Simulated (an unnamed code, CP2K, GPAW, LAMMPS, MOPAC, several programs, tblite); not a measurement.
# MoS2 from cheap methods to r2SCAN, part 2 of 2

Aim: run MoS2 through methods of unlike cost and see what each gets.

Several programs; a static lattice, no spin polarisation. The steps go on from the part before.

## 7. coarse PBE (low cutoff and mesh, the unnamed code)

Contents of input.yaml:

```yaml
crystal:
  lattice:
    - [1.5875907338, 0.9165959375, 6.1939396111]
    - [-1.5875907338, 0.9165959375, 6.1939396111]
    - [0.0, -1.8331918751, 6.1939396111]
  atoms:
    - { symbol: Mo, position: [-1.46006e-05, -1.46006e-05, -1.46006e-05] }
    - { symbol: S, position: [0.417001512, 0.417001512, 0.417001512] }
    - { symbol: S, position: [0.2496797554, 0.2496797554, 0.2496797554] }
kpoints:
  mp_grid: { grid: [4, 4, 4] }
  band_path:
    path:
      - [0.0, 0.0, 0.0]
      - [-0.5, -0.5, -0.5]
      - [-0.5, -0.1812659206, -0.8187340794]
      - [-0.1812659206, 0.1812659206, -0.5]
      - [0.0, 0.0, -0.5]
      - [0.0, 0.3406329603, -0.3406329603]
      - [-0.3406329603, 0.0, -0.6593670397]
      - [-0.5, 0.0, -0.5]
      - [-0.179687, 0.0, 0.179688]
      - [-0.1631393286, 0.1631393286, -0.5]
    npoints: 1
hamiltonian:
  xc: pbe
scf:
  occupations: { method: fermi_dirac, width: 0.02 }
  n_extra_bands: 4
output:
  forces: true
  stress: true
  eigenvalues: true
basis:
  ecutwfc: 260
```

Run with:

```bash
> dft run input.yaml --threads 2 --pin off --max-ram 2764MiB --backend cpu --events-out ev --progress --plain --runs-dir out
```

Output, shortened:

```text
Warning: basis.ecutwfc = 260 eV is below the records' recommended 420 eV, and the density's cutoff is lower with it unless basis.ecutrho_ratio is high enough to keep the records' density cutoff: compare with a run at a higher cutoff
Warning: RAYON_NUM_THREADS=2 ignored (pool sized by the plan → 2); use --threads N
[...]
scf.n_extra_bands = 4 over 13 filled bands (N_el = 26.0): the run solves 17 bands
[...]
Pseudopotentials: kind: paw
Pseudopotential: Mo, paw, valence charge 14, recommended cutoff 420 eV (normal), Mo.paw
Pseudopotential: S, paw, valence charge 6, recommended cutoff 420 eV (normal), S.paw
Functional definition: PBE
[...]
Crystal: 3 atoms, lattice volume = 54.080 Å³
Basis set: ecut = 260 eV, 515 PW (Γ), FFT grids on a1−a3, a2−a3, a3, exchange–correlation on 36×36×72 points (8 copies of the dense FFT grid, shifted against one another)
Bands: 17, of which v1, the nominal top of the filled ones, is band 13 counted from 1 (12 counted from 0)
Symmetry: 6 space group operations
[...]
SCF iter   1: F=—  HF=-6762.335452 eV  |F-HF|=—  |Δ(HF+E_count)|=         —  Δρ=1.04e-2  dr2=2.12e-2  ethr=1.77e-3  ⟨swp⟩=6.0  Hψ=1227  notcnv=0
[...]
SCF iter   8: F=-6762.339328 eV  HF=-6762.339328 eV  |F-HF|=5.19e-8  |Δ(HF+E_count)|=   2.71e-7  Δρ=8.22e-6  dr2=6.89e-8  ethr=3.85e-10  ⟨swp⟩=5.9  Hψ=1012  notcnv=0
[...]
NSCF: frozen V_eff on 10 k-points
SCF converged after 8 iterations
Free energy (F): -6762.339328 eV
[...]
E sigma→0 (E₀):  -6762.339328 eV
Fermi energy:    11.388986 eV
[...]
--- Forces (eV/Å), atoms counted from 1 ---
  atom   1  Mo     0.00000000     0.00000000    -0.00072072
  atom   2  S      0.00000000    -0.00000000     0.15431566
  atom   3  S      0.00000000     0.00000000    -0.15360560
[...]
--- Stress (GPa, compression-positive) ---
        1.954776       0.000000       0.000000
        0.000000       1.954776      -0.000000
        0.000000      -0.000000       3.881361
  P = ⅓ Tr σ = 2.5970 GPa (25.970 kbar)
--- Band table (eV; the first three rows and the last of 13) ---
  k-point 0: bands = ["-50.9502", "-25.0122", "-24.7948", "-24.7948", "-4.1930", "-2.5350", "3.9243", "7.4458", "7.4458", "8.5394", "8.5394", "9.5319", "9.6581", "12.8158", "12.8158", "13.1894", "13.1894"]
[...]
```

It took 0.67 s on 2 threads of Arm Neoverse V2, shared host; peak memory 0.26 GiB.

Gap 0.92 eV; pressure 2.6 GPa.

Further single points at scaled volumes (the reference cell, shape and fractional coordinates held; logs not shown):

```tsv
volume (Å³/atom)	energy (meV/atom, from the lowest)
16.58	85.2
17.31	23.4
18.03	0.0
18.75	0.8
19.47	22.9
20.19	62.1
```

A third-order Birch-Murnaghan fit gives V₀ = 18.32 Å³ an atom and B₀ = 137 GPa, with shape and fractional coordinates held. In a layered crystal such scaling stretches the stiff bonds within the layers too, so it hides the weak binding between them.

## 8. GLLB-SC (model potential, GPAW 26.7.0)

GLLB-SC adds a derivative discontinuity to the Kohn-Sham gap; it has no energy to relax with.

Contents of run.py:

```python
import json
from ase import Atoms
from gpaw import GPAW, PW, FermiDirac

atoms = Atoms(['Mo', 'S', 'S'],
              cell=[[1.587591, 0.916596, 6.19394], [-1.587591, 0.916596, 6.19394], [-0.0, -1.833192, 6.19394]],
              scaled_positions=[[-1.5e-05, -1.5e-05, -1.5e-05], [0.417002, 0.417002, 0.417002], [0.24968, 0.24968, 0.24968]],
              pbc=True)
calc = GPAW(mode=PW(400), xc='GLLBSC', kpts={'size': (6, 6, 6), 'gamma': True},
            occupations=FermiDirac(0.02), maxiter=100, legacy_gpaw=True, txt='gpaw.txt')
atoms.calc = calc
res = {'energy': atoms.get_potential_energy(force_consistent=True)}
res['electrons'] = calc.get_number_of_electrons()
res['k'] = calc.get_ibz_k_points().tolist()
res['levels'] = [calc.get_eigenvalues(kpt=i).tolist() for i in range(len(res['k']))]
points = [[0.0, 0.0, 0.0], [-0.5, -0.5, -0.5], [-0.5, -0.181266, -0.818734], [-0.181266, 0.181266, -0.5], [0.0, 0.0, -0.5], [0.0, 0.340633, -0.340633], [-0.340633, 0.0, -0.659367], [-0.5, 0.0, -0.5], [-0.179687, 0.0, 0.179688], [-0.163139, 0.163139, -0.5]]
bands = calc.fixed_density(kpts=points, symmetry='off', nbands=round(res['electrons']) // 2 + 6, convergence={'bands': -2}, txt='bands.txt')
res['points'] = [bands.get_eigenvalues(kpt=i).tolist() for i in range(len(points))]
homo, lumo = bands.get_homo_lumo()
potential = calc.hamiltonian.xc.response.calculate_discontinuity_potential(homo, lumo)
res['discontinuity'] = bands.hamiltonian.xc.response.calculate_discontinuity(potential)
json.dump(res, open('results.json', 'w'))
print('free energy (eV):', round(res['energy'], 5))
```

Run with:

```bash
> python run.py
```

Output, shortened:

```text
[...]
  mode: {ecut: 400.0,
[...]
    cutoffs:
[...]
  Cutoff energy: 400.000 eV
[...]
  Total Charge: 0.000000
[...]
Number of atoms: 3
[...]
Number of bands in calculation: 20
Number of valence electrons: 26
[...]
iter:   1   -27.348856
[...]
iter:  13   -24.079272c  -7.83c -4.53c
Converged after 13 iterations.
Dipole moment: (-0.000000, 0.000018, -17.009430) |e|*Ang
Energy contributions relative to reference atoms: (reference = -131753.570747)
Kinetic:        +36.775080
Potential:      -41.083799
External:        +0.000000
XC:             -19.608127
Entropy (-ST):   -0.000000
Local:           -0.162426
SIC:             +0.000000
--------------------------
Free energy:    -24.079272
Extrapolated:   -24.079272
GLLBSC response reference energy: 7.21126 eV (from HOMO)
[...]
 Kpt  Band  Eigenvalues  Occupancy
  0    11      5.94637    2.00000
  0    12      6.13121    2.00000
  0    13      9.38667    0.00000
  0    14      9.38670    0.00000
  1    11      5.91898    2.00000
  1    12      6.13023    2.00000
  1    13      8.81091    0.00000
  1    14      9.34072    0.00000
Fermi level: 7.82288
Gap: 1.032 eV
Transition (v -> c):
  (s=0, k=67, n=12, [0.50, 0.50, 0.50]) -> (s=0, k=30, n=13, [0.33, 0.00, -0.33])
Direct/indirect transitions are different
Direct gap: 1.671 eV
Transition at: (s=0, k=7, n=12, [0.17, -0.17, 0.50])
free energy (eV): -24.07927
```

Kohn-Sham gap 1.03 eV; with the derivative discontinuity of 0.36 eV the gap is 1.39 eV.

## 9. r2SCAN (plane waves, the unnamed code)

Edit input.yaml of step 7 so:

```diff
@@ -10,3 +10,3 @@
 kpoints:
-  mp_grid: { grid: [4, 4, 4] }
+  mp_grid: { grid: [10, 10, 10] }
   band_path:
@@ -25,5 +25,5 @@
 hamiltonian:
-  xc: pbe
+  xc: r2scan
 scf:
-  occupations: { method: fermi_dirac, width: 0.02 }
+  occupations: { method: fixed }
   n_extra_bands: 4
@@ -33,3 +33 @@
   eigenvalues: true
-basis:
-  ecutwfc: 260
```

Run with:

```bash
> dft run input.yaml --threads 2 --pin off --max-ram 2764MiB --backend cpu --events-out ev --progress --plain --runs-dir out
```

Output:

```text
Warning: RAYON_NUM_THREADS=2 ignored (pool sized by the plan → 2); use --threads N
basis.fft_grid_basis auto: the FFT boxes are laid along the combinations [[1, 0, -1], [0, 1, -1], [0, 0, 1]] of the cell's own vectors, 3.175, 3.175 and 6.460 Å long. The dense box has 24×24×48 points. Along the cell's own vectors, as sized, it would have 48×48×48, 4.00 times as many. Of the 6 symmetry operations that the crystal satisfies within crystal.symmetry.tolerance (time reversal apart; of a slab, those that keep its plane) the dense box along the cell's own vectors carries 6, and the one as laid loses 4 of those. basis.fft_grid_basis: typed keeps the cell's own vectors: state it where this run's energies or levels are differenced outside the engine with another run's, or held beside a run that keeps those vectors.
scf.n_extra_bands = 4 over 13 filled bands (N_el = 26.0): the run solves 17 bands
Engine: dft, aarch64-unknown-linux-gnu
[... 1 set-up line as earlier in the session ...]
Pseudopotential: Mo, paw, valence charge 14, recommended cutoff 500 eV (meta_gga), Mo.paw
Pseudopotential: S, paw, valence charge 6, recommended cutoff 500 eV (meta_gga), S.paw
Functional definition: r2SCAN
  parameter k0 = 0.174
  parameter k1 = 0.065
  parameter a1 = 4.9479
  exchange = r2scan_x(k0 = k0, k1 = k1, a1 = a1)
  correlation = r2scan_c
Crystal: 3 atoms, lattice volume = 54.080 Å³
Basis set: ecut = 500 eV, 1379 PW (Γ), FFT grids on a1−a3, a2−a3, a3, exchange–correlation on 96×96×192 points (64 copies of the dense FFT grid, shifted against one another)
Bands: 17, of which v1, the nominal top of the filled ones, is band 13 counted from 1 (12 counted from 0)
[... 1 set-up line as earlier in the session ...]
Space group: R3m (ITA 160), of the structure as read, at distance tolerance 3.8e-5 Å
k-points: 116 of 1000 (time reversal used)
Non-local potential: Mo, projectors of the file, l = 0: 3, l = 1: 2, l = 2: 2, l = 3: 1
Non-local potential: S, projectors of the file, l = 0: 2, l = 1: 2, l = 2: 2
PAW form: soft (Blöchl's): semilocal exchange-correlation on the pseudo side does not see the compensation charge
PAW frozen core: Mo, regenerated for the run's functional (the file was generated under x = pbe(κ = 0.804, μ = 0.2195149727645171), c = pbe(β = 0.06672455060314922))
PAW frozen core: S, regenerated for the run's functional (the file was generated under x = pbe(κ = 0.804, μ = 0.2195149727645171), c = pbe(β = 0.06672455060314922))
PAW one-centre angular grid: Mo, 590 points (default); XC on 160 Gauss nodes
PAW one-centre angular grid: S, 302 points (default); XC on 160 Gauss nodes
Initial density: superposition of atomic densities (neutral atoms: chi_scale 0, normalization atom), corrected by the library's trained network
Initial wavefunctions: pseudopotential atomic-orbital guess
Functional: x = r2scan, c = r2scan; τ floored in thin density (d = 2e-4 eV/Å³)
SCF iter   1: F=—  HF=-6782.103976 eV  |F-HF|=—  |Δ(HF+E_count)|=         —  Δρ=1.03e-2  dr2=7.62e-2  dr2_τ=5.10e-2  ethr=1.77e-3  ⟨swp⟩=5.0  Hψ=9238  notcnv=0  defer=173
preconditioner: auto → none  [insulator: Δε(μ)=1.063 eV  Ē_g=8.636 eV  n_scr=16 (ndim 8)  ℏωp=21.4 eV  f_vac=0.018  ε∞_Penn≈7.2]
SCF iter   2: F=—  HF=-6782.186151 eV  |F-HF|=—  |Δ(HF+E_count)|=   8.22e-2  Δρ=1.35e-2  dr2=2.89e-1  dr2_τ=1.83e-2  ethr=2.93e-4  ⟨swp⟩=3.5  Hψ=4648  notcnv=0  defer=230  recentre
SCF iter   3: F=—  HF=-6782.144559 eV  |F-HF|=—  |Δ(HF+E_count)|=   4.16e-2  Δρ=5.85e-3  dr2=1.16e-2  dr2_τ=4.49e-4  ethr=2.93e-4  ⟨swp⟩=2.3  Hψ=3071  notcnv=0  defer=229
SCF iter   4: F=—  HF=-6782.147798 eV  |F-HF|=—  |Δ(HF+E_count)|=   3.24e-3  Δρ=1.27e-3  dr2=3.25e-4  dr2_τ=6.02e-5  ethr=4.48e-5  ⟨swp⟩=2.5  Hψ=3747  notcnv=0  defer=232
SCF iter   5: F=—  HF=-6782.148113 eV  |F-HF|=—  |Δ(HF+E_count)|=   3.15e-4  Δρ=2.39e-4  dr2=3.78e-5  dr2_τ=4.29e-6  ethr=1.25e-6  ⟨swp⟩=2.2  Hψ=3343  notcnv=0  defer=232
SCF iter   6: F=—  HF=-6782.148120 eV  |F-HF|=—  |Δ(HF+E_count)|=   7.36e-6  Δρ=1.45e-4  dr2=1.94e-5  dr2_τ=1.10e-6  ethr=1.45e-7  ⟨swp⟩=2.0  Hψ=2885  notcnv=0  defer=126
SCF iter   7: F=—  HF=-6782.148120 eV  |F-HF|=—  |Δ(HF+E_count)|=   3.03e-7  Δρ=8.10e-5  dr2=2.77e-6  dr2_τ=1.25e-7  ethr=7.47e-8  ⟨swp⟩=1.6  Hψ=2246  notcnv=0  defer=125
SCF iter   8: F=—  HF=-6782.148122 eV  |F-HF|=—  |Δ(HF+E_count)|=   1.69e-6  Δρ=2.27e-5  dr2=1.47e-7  dr2_τ=1.25e-8  ethr=1.07e-8  ⟨swp⟩=2.1  Hψ=2862  notcnv=0  defer=132
SCF iter   9: F=-6782.148122 eV  HF=-6782.148122 eV  |F-HF|=4.01e-9  |Δ(HF+E_count)|=   1.88e-7  Δρ=4.17e-6  dr2=6.43e-9  dr2_τ=7.77e-10  ethr=3.85e-10  ⟨swp⟩=8.2  Hψ=10406  notcnv=0
SCF 1 converged in 9 iterations: F = -6782.148122 eV  dr2 = 6.43e-9
NSCF: frozen V_eff on 10 k-points
SCF converged after 9 iterations
Free energy (F): -6782.148122 eV
Harris-Foulkes:  -6782.148122 eV  (|F-HF|=4.01e-9)
Internal energy: -6782.148122 eV  (E = F + TS)
E sigma→0 (E₀):  -6782.148122 eV
Fermi energy:    10.677785 eV
--- Per-component energies (eV) ---
  E_band       = -179.556327
  E_kinetic    = 654.863519
  E_local      = -1994.548296  (includes V_loc(G=0)·N_el)
  E_nonlocal   = 198.481608
  E_hartree    = 768.068972
  E_xc         = -362.691767
  E_vxc        = -446.070056  (∫ρ·V_xc dr)
  E_paw        = -4435.838542  (= ΣΔE_a)
  E_vpaw       = -154.150446  (= ΣTr[D̂ρ^β])
  E_aug_tail   = 0.000009  (compensation charges beyond the density's cutoff)
  E_vtau       = 25.729631  (kinetic-family band-sum trace: ∫τ·v_τ [+ j·A + Jᵃ·Aᵃ] dr)
  E_ewald      = -1610.042886
  E_core_change = -0.440737  (= ΣΔE_core)
  E_smearing   = -0.000000  (= −TS)
  E_closure    = 0.000000  (closes the sum)
  Σ components = -6782.148122   (vs F -6782.148122, Δ=0.00e0)
--- Forces (eV/Å), atoms counted from 1 ---
  atom   1  Mo     0.00000000     0.00000000    -0.00048090
  atom   2  S     -0.00000000     0.00000000    -0.05568194
  atom   3  S      0.00000000    -0.00000000     0.05618830
  max |Σ_I F_I| component: 2.55e-5 eV/Å
--- Stress (GPa, compression-positive) ---
        1.202224       0.000000       0.000000
        0.000000       1.202224       0.000000
        0.000000       0.000000       1.057175
  P = ⅓ Tr σ = 1.1539 GPa (11.539 kbar)
--- Band table (eV; the first three rows and the last of 116) ---
  k-point 0: bands = ["-52.8776", "-26.2810", "-26.0604", "-26.0604", "-5.0174", "-3.2899", "3.5350", "7.1480", "7.1480", "8.2818", "8.2818", "9.3132", "9.5213", "12.8424", "12.8424", "13.2091", "13.2091"]
  k-point 1: bands = ["-52.8736", "-26.2729", "-26.1004", "-26.0694", "-4.8596", "-3.2413", "3.7179", "6.8233", "7.3093", "7.7437", "8.0405", "9.3846", "9.6200", "12.7306", "12.8035", "13.0274", "13.1167"]
  k-point 2: bands = ["-52.8629", "-26.2518", "-26.2039", "-26.0930", "-4.4209", "-3.1063", "4.1476", "6.1424", "6.8408", "7.5159", "7.7457", "9.1766", "9.3854", "12.1106", "12.6993", "13.1197", "13.6164"]
  k-point 115: bands = ["-52.8776", "-26.2811", "-26.0604", "-26.0604", "-4.7723", "-3.6993", "4.5364", "7.0771", "7.1327", "7.1327", "8.3111", "8.3111", "10.6778", "12.9341", "12.9341", "13.0799", "13.0799"]
```

Run time: 13 s. Hardware: 2 threads of Arm Neoverse V2, shared host; peak memory 0.51 GiB.

Gap 1.03 eV; pressure 1.2 GPa.

## 10. DFTB (CP2K): no result

Contents of run.inp:

```
&GLOBAL
 PROJECT run
 RUN_TYPE ENERGY_FORCE
 PRINT_LEVEL LOW
&END GLOBAL
&FORCE_EVAL
 METHOD QS
 STRESS_TENSOR ANALYTICAL
 &DFT
  &QS
   METHOD DFTB
   &DFTB
    SELF_CONSISTENT F
    &PARAMETER
     PARAM_FILE_PATH DFTB/nonscc
     PARAM_FILE_NAME nonscc_parameter
    &END PARAMETER
   &END DFTB
  &END QS
  &POISSON
   &EWALD
    EWALD_TYPE SPME
    GMAX 25
   &END EWALD
  &END POISSON
  &KPOINTS
   SCHEME MONKHORST-PACK 5 5 5
   SYMMETRY F
   FULL_GRID F
  &END KPOINTS
  &SCF
   ADDED_MOS 9
   EPS_SCF 1e-6
   MAX_SCF 80
   &DIAGONALIZATION
   &END DIAGONALIZATION
   &MIXING
    METHOD DIRECT_P_MIXING
    ALPHA 0.3
   &END MIXING
   &SMEAR
    METHOD FERMI_DIRAC
    ELECTRONIC_TEMPERATURE [K] 232
   &END SMEAR
   &PRINT
    &ITERATION_INFO
    &END ITERATION_INFO
   &END PRINT
  &END SCF
  &PRINT
   &BAND_STRUCTURE
    FILE_NAME bands.bs
    ADDED_MOS 6
    &KPOINT_SET
     UNITS B_VECTOR
     SPECIAL_POINT 0.00000000 0.00000000 0.00000000
     NPOINTS 0
    &END KPOINT_SET
    &KPOINT_SET
     UNITS B_VECTOR
     SPECIAL_POINT -0.50000000 -0.50000000 -0.50000000
     NPOINTS 0
    &END KPOINT_SET
    &KPOINT_SET
     UNITS B_VECTOR
     SPECIAL_POINT -0.50000000 -0.18126592 -0.81873408
     NPOINTS 0
    &END KPOINT_SET
    &KPOINT_SET
     UNITS B_VECTOR
     SPECIAL_POINT -0.18126592 0.18126592 -0.50000000
     NPOINTS 0
    &END KPOINT_SET
    &KPOINT_SET
     UNITS B_VECTOR
     SPECIAL_POINT 0.00000000 0.00000000 -0.50000000
     NPOINTS 0
    &END KPOINT_SET
    &KPOINT_SET
     UNITS B_VECTOR
     SPECIAL_POINT 0.00000000 0.34063296 -0.34063296
     NPOINTS 0
    &END KPOINT_SET
    &KPOINT_SET
     UNITS B_VECTOR
     SPECIAL_POINT -0.34063296 0.00000000 -0.65936704
     NPOINTS 0
    &END KPOINT_SET
    &KPOINT_SET
     UNITS B_VECTOR
     SPECIAL_POINT -0.50000000 0.00000000 -0.50000000
     NPOINTS 0
    &END KPOINT_SET
    &KPOINT_SET
     UNITS B_VECTOR
     SPECIAL_POINT -0.17968700 0.00000000 0.17968800
     NPOINTS 0
    &END KPOINT_SET
    &KPOINT_SET
     UNITS B_VECTOR
     SPECIAL_POINT -0.16313933 0.16313933 -0.50000000
     NPOINTS 0
    &END KPOINT_SET
    &KPOINT_SET
     UNITS B_VECTOR
     SPECIAL_POINT 0.25000000 0.00000000 0.00000000
     NPOINTS 0
    &END KPOINT_SET
    &KPOINT_SET
     UNITS B_VECTOR
     SPECIAL_POINT 0.00000000 0.25000000 0.00000000
     NPOINTS 0
    &END KPOINT_SET
    &KPOINT_SET
     UNITS B_VECTOR
     SPECIAL_POINT 0.00000000 0.00000000 0.25000000
     NPOINTS 0
    &END KPOINT_SET
    &KPOINT_SET
     UNITS B_VECTOR
     SPECIAL_POINT 0.25000000 0.25000000 0.00000000
     NPOINTS 0
    &END KPOINT_SET
    &KPOINT_SET
     UNITS B_VECTOR
     SPECIAL_POINT 0.25000000 0.00000000 0.25000000
     NPOINTS 0
    &END KPOINT_SET
    &KPOINT_SET
     UNITS B_VECTOR
     SPECIAL_POINT 0.00000000 0.25000000 0.25000000
     NPOINTS 0
    &END KPOINT_SET
    &KPOINT_SET
     UNITS B_VECTOR
     SPECIAL_POINT 0.25000000 0.25000000 0.25000000
     NPOINTS 0
    &END KPOINT_SET
   &END BAND_STRUCTURE
  &END PRINT
 &END DFT
 &SUBSYS
  &CELL
   A 6.45952633 0.00000000 0.00000000
   B 5.67914578 3.07778874 0.00000000
   C 5.67914578 1.43996071 2.72016483
  &END CELL
  &COORD
   SCALED
   Mo -0.00001460 -0.00001460 -0.00001460
   S 0.41700151 0.41700151 0.41700151
   S 0.24967976 0.24967976 0.24967976
  &END COORD
 &END SUBSYS
 &PRINT
  &STRESS_TENSOR
  &END STRESS_TENSOR
  &FORCES
  &END FORCES
 &END PRINT
&END FORCE_EVAL
```

Run with:

```bash
> cp2k.psmp -i run.inp
```

Output:

```text
[... start of the log left out ...]
 *  \___/  Failure in assigning KINDS <S> and <MO> to a DFTB interaction pair! *
 *    |                                                                        *
 *  O/|                                                                        *
 * /| |                                                                        *
 *******************************************************************************

 ===== Routine Calling Stack =====

            2 qs_init_subsys
            1 CP2K

Program received signal SIGABRT: Process abort signal.

Backtrace for this error:
#0  0x575971a5f957 in ???
#1  0x575992314cac in __pthread_kill_implementation
#2  0x5759922bbfb7 in raise
#3  0x5759922a5d37 in abort
#4  0x575972132d83 in ???
#5  0x575972134297 in ???
#6  0x575972e3f1af in ???
#7  0x575971cffdcb in ???
#8  0x575971d05af3 in ???
#9  0x575971b0546f in ???
#10  0x5759723e6783 in ???
#11  0x5759723e9d0b in ???
#12  0x575971b00db3 in ???
#13  0x575971afef13 in ???
#14  0x5759922a6573 in __libc_start_call_main
#15  0x5759922a6657 in __libc_start_main_impl
#16  0x575971aff06f in ???
#17  0xffffffffffffffff in ???
```

The program refused the job.

## 11. Cost against accuracy

Run the same way but not shown above: GFN2-xTB (tblite), PBE/DZVP, PBE/SZV, PBE.

Gap and time are those of the single point on the reference cell; the volume comes from each method's relaxation, or else from its energy curve; the modulus is at fixed shape. Times are rough (shared host). GLLB-SC's gap includes its derivative discontinuity.

```tsv
method	kind	gap (eV)	volume (Å³/atom)	B₀ (GPa)	atoms computed	CPU time
MoS.rebomos	force field	–	–	–	3	–
PM7	semi-empirical	3.80	–	–	81	–
GFN1-xTB (tblite)	tight binding	1.59	19.22	89	81	–
GFN2-xTB (tblite)	tight binding	1.74	18.36	89	81	–
PBE/DZVP	small basis	0.96	18.31	145	3	–
PBE/single-zeta	small basis	0.92	–	–	3	–
PBE/SZV	small basis	0.51	18.71	147	3	–
coarse PBE	low cutoff and mesh	0.92	18.32	137	3	1.2 s
GLLB-SC	model potential	1.39	–	–	3	–
PBE	plane waves	0.94	–	–	3	11 s
r2SCAN	plane waves	1.03	–	–	3	25 s
```

## 12. Summary of results

This closing draws on all 2 parts.

```
                                      quantity                                value
                                        r2SCAN                          gap 1.03 eV
gap: nearest and farthest of the other methods  PBE/DZVP (-0.07 eV), PM7 (+2.77 eV)
```

What this shows: Among the 8 methods compared for the gap (full PBE left aside), PBE/DZVP is nearest to r2SCAN and PM7 farthest. A minimal basis or a coarse cutoff and mesh shifts results by its own error, so closeness to r2SCAN can be chance. Cluster runs see only the k-points that fold onto the zone centre, so their gaps can miss the band edges. GLLB-SC is compared with its derivative discontinuity added. No r2SCAN modulus is at hand, so moduli aren't ranked. r2SCAN is a yardstick, not the truth: it usually gives gaps below the measured ones.
